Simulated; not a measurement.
# SiNi3: the cost of one run

Method: DFT r2SCAN, scalar-relativistic, plane waves, PAW.

### 1 Starting point

The structure is cubic, space group Fm-3m (No. 225). The conventional cell has a = 5.747 Å, b = 5.747 Å, c = 5.747 Å, α = 90.00°, β = 90.00°, γ = 90.00°. Around Si (site symmetry m-3m) lie 8 Ni at 2.49 Å. Ni (site symmetry m-3m) is surrounded by 8 Ni at 2.49 Å. Ni (site symmetry -43m) is surrounded by 4 Si at 2.49 Å and 4 Ni at 2.49 Å.

As a file:

```xyz
4
Lattice="0.0000 2.8737 2.8737 2.8737 0.0000 2.8737 2.8737 2.8737 0.0000" Properties=species:S:1:pos:R:3 pbc="T T T"
Si    0.0000    0.0000    0.0000
Ni    2.8737    2.8737    2.8737
Ni    1.4368    1.4368    1.4368
Ni    4.3105    4.3105    4.3105
```

This is candidate A: BiF3 (D0_3) type (Fm-3m, No. 225).

(A quick probe on a coarse mesh, which set the mesh and smearing, is not shown.)

### 3 A loose first relaxation (candidate A)

Contents of input.yaml:

```yaml
crystal:
  lattice:
    - [0.0, 2.8736914857, 2.8736914857]
    - [2.8736914857, 0.0, 2.8736914857]
    - [2.8736914857, 2.8736914857, 0.0]
  atoms:
    - { symbol: Si, position: [0.0, 0.0, 0.0] }
    - { symbol: Ni, position: [0.5, 0.5, 0.5] }
    - { symbol: Ni, position: [0.25, 0.25, 0.25] }
    - { symbol: Ni, position: [0.75, 0.75, 0.75] }
basis:
  ecutwfc: 500
kpoints:
  mp_grid: { grid: [6, 6, 6] }
hamiltonian:
  xc: r2scan
scf:
  occupations: { method: gaussian, width: 0.1 }
  lower_state_search: "off"
output:
  forces: true
  stress: true
  eigenvalues: true
relax:
  adjacent_minimum: "off"
  f_tol: 0.04
  max_steps: 70
  cell: { stress_tol: 0.4 }
```

Launch:

```console
dft run input.yaml --threads 1 --pin off --max-ram 3072MiB --backend cpu --events-out ev --progress --plain --runs-dir out
```

**Question.** How long does this run take on 1 thread of AMD EPYC 9R45 (Zen 5), shared host, and how much memory does it need?

About 10 s, with a peak of 0.49 GiB.
